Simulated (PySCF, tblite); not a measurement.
**C7H9BO2: geometry, infrared bands and NMR shifts**

Wanted: the infrared bands and NMR shifts of C7H9BO2 (`CB(C)c1ccoc(=O)c1`), by calculation.

The runs use tblite 0.8.0 and PySCF 2.14.0, with density-fitted response routines of our own; the level of theory stands in each step. All values are computed, except where a source is named. Atoms are numbered from 0 throughout.

## (1) Starting geometry

19 atoms, charge 0, multiplicity 1; geometry from: force field or distance geometry start.

Bonds of the start (Å): C0–B1 1.58, B1–C2 1.59, B1–C3 1.58, C3–C4 1.37, C4–C5 1.39, C5–O6 1.32, O6–C7 1.32, C7–O8 1.24, C7–C9 1.40, C9–C3 1.38, C0–H10 1.11, C0–H11 1.10, C0–H12 1.12, C2–H13 1.10, C2–H14 1.10, C2–H15 1.12, C4–H16 1.08, C5–H17 1.08, C9–H18 1.08.

## (2) Optimising the geometry with GFN2-xTB

The job: settings as JSON, then the geometry in Å.

```
{"job": {"kind": "relax", "xc": "GFN2-xTB", "basis": "xTB"}, "charge": 0, "multiplicity": 1}
C     -1.935600    -1.284900    -0.512400
B     -1.194600    -0.213200     0.386700
C     -1.883300     1.177500     0.753900
C      0.359000    -0.075200     0.127400
C      0.782800     0.519600    -1.028500
C      2.147500     0.625300    -1.240400
O      3.000700     0.168600    -0.346800
C      2.651800    -0.408100     0.783300
O      3.510500    -0.826200     1.577300
C      1.284700    -0.547400     1.041000
H     -1.750900    -2.285500    -0.062600
H     -1.471900    -1.278700    -1.508200
H     -3.035600    -1.063400    -0.563400
H     -2.966500     1.082100     0.621500
H     -1.644600     1.450800     1.790300
H     -1.444600     1.995100     0.121900
H      0.091700     0.904200    -1.770100
H      2.508600     1.088400    -2.145500
H      0.980700    -1.019700     1.967300
```

Run with:

```console
$ OMP_NUM_THREADS=1 python probes_run.py task.json out
```

One launch serves the whole session: the jobs run in the order shown.

**Question.** This job is followed by: GFN2-xTB harmonic vibrations, gas phase; GIAO PBE0/pcSseg-1 NMR shielding, non-relativistic, gas phase. What will the session give for the following? strongest single infrared mode (GFN2-xTB); zero-point energy (GFN2-xTB); 13C shifts against TMS (PBE0/pcSseg-1, means over atoms taken as alike); 1H shifts against TMS (PBE0/pcSseg-1, means over atoms taken as alike); 11B shifts against BF3·OEt2 (PBE0/pcSseg-1); 17O shifts against H2O (PBE0/pcSseg-1).

As calculated:

| quantity | value |
| --- | --- |
| strongest single infrared mode (GFN2-xTB) | 1750 cm⁻¹, 805 km/mol |
| zero-point energy (GFN2-xTB) | 90.1 kcal/mol |
| 13C shifts against TMS (PBE0/pcSseg-1, means over atoms taken as alike) | 174.6, 162.2, 159.2, 115.7, 107.0, 17.6 ppm |
| 1H shifts against TMS (PBE0/pcSseg-1, means over atoms taken as alike) | 7.63, 5.71, 5.68, 1.26 ppm |
| 11B shifts against BF3·OEt2 (PBE0/pcSseg-1) | 86.5 ppm |
| 17O shifts against H2O (PBE0/pcSseg-1) | 415.3, 304.7 ppm |

Relaxing lowered the energy by 0.722 eV in 52 steps; the close pair that moved most is O6–C7, from 1.316 to 1.386 Å. The lowest mode is imaginary (58i cm⁻¹), so the xTB geometry is not a minimum. The strongest single mode, at 1750 cm⁻¹, moves mainly C7 and O8. Unscaled tight-binding wavenumbers are off by several per cent, some by more. Its intensities can rank the bands wrongly. At PBE0/pcSseg-1: Shielding is most anisotropic at O8 (span 594 ppm, paramagnetic term -477 ppm).

Wall times with 19 atoms in the input: PBE0/pcSseg-1 NMR shielding in PySCF, 52 s, on one thread of Arm Neoverse V1. Time covers all that its run computed. The hosts were shared with other jobs, which can slow a run.
